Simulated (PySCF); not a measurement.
**One shape, several levels: BNH2Cl2 (SMILES NB(Cl)Cl)**

Aim: a comparison of 6 runs (HF/STO-3G, HF/3-21G, B3LYP/6-31G*, PBE0/def2-SVP, M06-2X/def2-SVPD) of BNH2Cl2. The job is set up through a Python script.

Program for the calculation: PySCF 2.14.0.

### 1 The system as given

The species is BNH2Cl2 (6 atoms), meant as a singlet with charge 0. As SMILES, `NB(Cl)Cl`. The shape is that of a PBE0-D4/def2-TZVP optimisation.

Bond lengths: N1–B2 1.384 Å, B2–Cl3 1.761 Å, B2–Cl4 1.761 Å, N1–H5 1.005 Å, N1–H6 1.005 Å. Angles: N1–B2–Cl3 120.3°, N1–B2–Cl4 120.3°, Cl3–B2–Cl4 119.5°, B2–N1–H5 122.3°, B2–N1–H6 122.3°, H5–N1–H6 115.3°.

### 2 Energy and forces at HF/STO-3G (run 1)

File start.xyz:

```xyz
6
BCl2H2N
N      0.479500     0.537500     0.353200
B     -0.329000    -0.400500    -0.264400
Cl    -2.038200    -0.065500    -0.525000
Cl     0.342900    -1.939100    -0.796300
H      1.458300     0.378700     0.517300
H      0.128700     1.425000     0.668800
```

File input.py:

```python
from pyscf import gto

molecule = gto.Mole()
molecule.atom = 'start.xyz'
molecule.max_memory = 1860
molecule.verbose = 4
molecule.basis = 'sto-3g'
molecule.build()

mf = molecule.RHF()
mf.conv_tol = 1e-10
mf.kernel()
if not mf.converged:
    mf = mf.newton().run(mf.mo_coeff, mf.mo_occ)

e_tot = mf.e_tot
print('Final energy', e_tot)
grad = mf.nuc_grad_method().kernel()
mf.analyze()
```

Started as:

```console
$ OMP_NUM_THREADS=1 python input.py
```

Log:

```text
PySCF version 2.14.0

[... 73 lines left out ...]
Total Energy =                        -988.574869444509204
[... 4 lines left out ...]
DFT Exchange-Correlation Energy =      -66.524292708088979
[... 6 lines left out ...]
MO #5   energy= -10.382189387983   occ= 2
[... 4 lines left out ...]
MO #10  energy= -7.82079327923326  occ= 2
[... 4 lines left out ...]
MO #15  energy= -1.01268664146458  occ= 2
[... 4 lines left out ...]
MO #20  energy= -0.48183673151691  occ= 2
[... 4 lines left out ...]
MO #25  energy= 0.269273662931531  occ= 0
[... 4 lines left out ...]
MO #30  energy= 0.842847997374071  occ= 0
[... 39 lines left out ...]
Dipole moment(X, Y, Z, Debye):  2.15527,  2.50103,  1.64660
```

It took 2.1 s on 1 thread of Intel Xeon at 2.50GHz (Skylake/Cascade Lake), shared host; peak memory 0.12 GiB.

### 3 Energy and gradient at HF/3-21G (run 2)

File run.py:

```python
# NB(Cl)Cl
from pyscf import gto, scf

system = gto.Mole()
system.atom = '''
N        0.479500       0.537500       0.353200
B       -0.329000      -0.400500      -0.264400
Cl      -2.038200      -0.065500      -0.525000
Cl       0.342900      -1.939100      -0.796300
H        1.458300       0.378700       0.517300
H        0.128700       1.425000       0.668800
'''
system.basis = '3-21g'
system.verbose = 3
system.max_memory = 1860
system.build()

mf = scf.RHF(system)
mf.conv_tol = 1e-10
mf.kernel()
if not mf.converged:
    mf = mf.newton().run(mf.mo_coeff, mf.mo_occ)

energy = mf.e_tot
print('E(%s) = %.9f' % ('HF', energy))
grad = mf.nuc_grad_method().kernel()
dip = mf.dip_moment()
pop, q = mf.mulliken_pop()
```

Started as:

```console
$ OMP_NUM_THREADS=1 python run.py
```

Log:

```text
converged SCF energy = -994.581036575454
E(HF) = -994.581036575
--------------- RHF gradients ---------------
         x                y                z
0 N    -0.0031239169    -0.0037056773    -0.0024203471
1 B    -0.0108066484    -0.0125121668    -0.0082415602
2 Cl     0.0207147881    -0.0045390671     0.0029414889
3 Cl    -0.0086272231     0.0185437283     0.0062817980
4 H     0.0034118977    -0.0008702200     0.0004282847
5 H    -0.0015688974     0.0030834029     0.0010103358
----------------------------------------------
Dipole moment(X, Y, Z, Debye):  2.29586,  2.66422,  1.75399
 ** Mulliken pop  **
pop of  0 N 1s            1.98721
pop of  0 N 2s            0.36170
pop of  0 N 3s            1.29583
pop of  0 N 2px           0.58954
pop of  0 N 2py           0.60769
pop of  0 N 2pz           0.67256
pop of  0 N 3px           0.70537
pop of  0 N 3py           0.74045
pop of  0 N 3pz           0.94649
pop of  1 B 1s            1.98706
pop of  1 B 2s            0.42337
pop of  1 B 3s            0.29405
pop of  1 B 2px           0.48823
pop of  1 B 2py           0.46691
pop of  1 B 2pz           0.28572
pop of  1 B 3px           0.09025
pop of  1 B 3py           0.11368
pop of  1 B 3pz           0.22201
pop of  2 Cl 1s           1.99859
pop of  2 Cl 2s           1.95878
pop of  2 Cl 3s           1.11775
pop of  2 Cl 4s           0.91486
pop of  2 Cl 2px          1.96485
pop of  2 Cl 2py          1.97094
pop of  2 Cl 2pz          1.97050
pop of  2 Cl 3px          0.92177
pop of  2 Cl 3py          1.08327
pop of  2 Cl 3pz          1.06261
pop of  2 Cl 4px          0.55180
pop of  2 Cl 4py          0.83921
pop of  2 Cl 4pz          0.87056
pop of  3 Cl 1s           1.99859
pop of  3 Cl 2s           1.95878
pop of  3 Cl 3s           1.11775
pop of  3 Cl 4s           0.91486
pop of  3 Cl 2px          1.97025
pop of  3 Cl 2py          1.96601
pop of  3 Cl 2pz          1.97003
pop of  3 Cl 3px          1.06587
pop of  3 Cl 3py          0.95170
pop of  3 Cl 3pz          1.05006
pop of  3 Cl 4px          0.79574
pop of  3 Cl 4py          0.61654
pop of  3 Cl 4pz          0.84934
pop of  4 H 1s            0.43542
pop of  4 H 2s            0.20000
pop of  5 H 1s            0.43538
pop of  5 H 2s            0.20004
 ** Mulliken atomic charges  **
charge of    0N =     -0.90685
charge of    1B =      0.62871
charge of    2Cl =     -0.22549
charge of    3Cl =     -0.22552
charge of    4H =      0.36458
charge of    5H =      0.36457
```

It took 3.6 s on 1 thread of Intel Xeon at 2.50GHz (Skylake/Cascade Lake), shared host; peak memory 0.12 GiB.

Runs 3 to 5 aren't shown in full; the table further down has their settings and results.

### 4 Energy and gradient at M06-2X/def2-SVPD (run 6)

File input.xyz:

```xyz
6
BCl2H2N
N      0.479500     0.537500     0.353200
B     -0.329000    -0.400500    -0.264400
Cl    -2.038200    -0.065500    -0.525000
Cl     0.342900    -1.939100    -0.796300
H      1.458300     0.378700     0.517300
H      0.128700     1.425000     0.668800
```

File job.py:

```python
import pyscf.grad
from pyscf import gto, dft

molecule = gto.M(
    atom='input.xyz',
    basis='def2-svpd',
    max_memory=1860,
    verbose=4,
)

myscf = dft.RKS(molecule)
myscf.xc = 'm06-2x'
myscf.grids.level = 5
myscf.conv_tol = 1e-10
myscf.kernel()
if not myscf.converged:
    myscf = myscf.newton().run(myscf.mo_coeff, myscf.mo_occ)

e_final = myscf.e_tot
print('E = %.10f Eh' % e_final)
grad = myscf.Gradients().kernel()
dip = myscf.dip_moment()
pop, q = myscf.mulliken_pop()
```

Started as:

```console
$ OMP_NUM_THREADS=1 python job.py
```

Log:

```text
PySCF version 2.14.0

[... 75 lines left out ...]
converged SCF energy = -1000.95939742911
[... 14 lines left out ...]
Dipole moment(X, Y, Z, Debye):  1.69020,  1.96146,  1.29126
[... 117 lines left out ...]
charge of    5H =     -0.01785
```

It took 72 s on 1 thread of Intel Xeon at 2.50GHz (Skylake/Cascade Lake), shared host; peak memory 1.1 GiB.

### 5 All runs side by side

| run | level | integration grid | Cartesian functions | energy (Eh) | dipole moment (D) | HOMO energy (eV) | LUMO energy (eV) | wall time |
| --- | --- | --- | --- | --- | --- | --- | --- | --- |
| 1 | HF/STO-3G | – | no | -988.574869 | 3.69 | -10.53 | 7.33 | 2.1 s |
| 2 | HF/3-21G | – | no | -994.581037 | 3.93 | -12.14 | 4.27 | 3.6 s |
| 3 | B3LYP/6-31G* (spherical functions) | 5 | no | -1001.325926 | 3.17 | -8.10 | 0.28 | 33 s |
| 4 | B3LYP/6-31G* (Cartesian functions) | 5 | yes | -1001.333995 | 3.16 | -8.10 | 0.28 | 35 s |
| 5 | PBE0/def2-SVP | 5 | no | -1000.599333 | 2.96 | -8.37 | 0.66 | 27 s |
| 6 | M06-2X/def2-SVPD | 5 | no | -1000.959397 | 2.89 | -10.05 | 0.10 | 72 s |

### 6 Outcome

| quantity | value |
| --- | --- |
| run 6: total energy | -1000.95940 Eh |
| run 6: dipole moment | 2.89 D |
| run 6: HOMO energy | -10.05 eV |
| run 6: LUMO energy | 0.10 eV |
| run 6: HOMO–LUMO gap | 10.15 eV |
| run 6: largest force on an atom | 0.292 eV/Å |

The dipole moment (its size) runs from 2.89 D (M06-2X/def2-SVPD) to 3.93 D (HF/3-21G). The two ends differ in method and basis. The HOMO–LUMO gap runs from 8.39 eV (B3LYP/6-31G*) to 17.86 eV (HF/STO-3G). Totals of different functionals can't be ranked against each other. In run 1 the basis is minimal, so the values are rough. All runs together took 2.9 min, the longest 72 s.
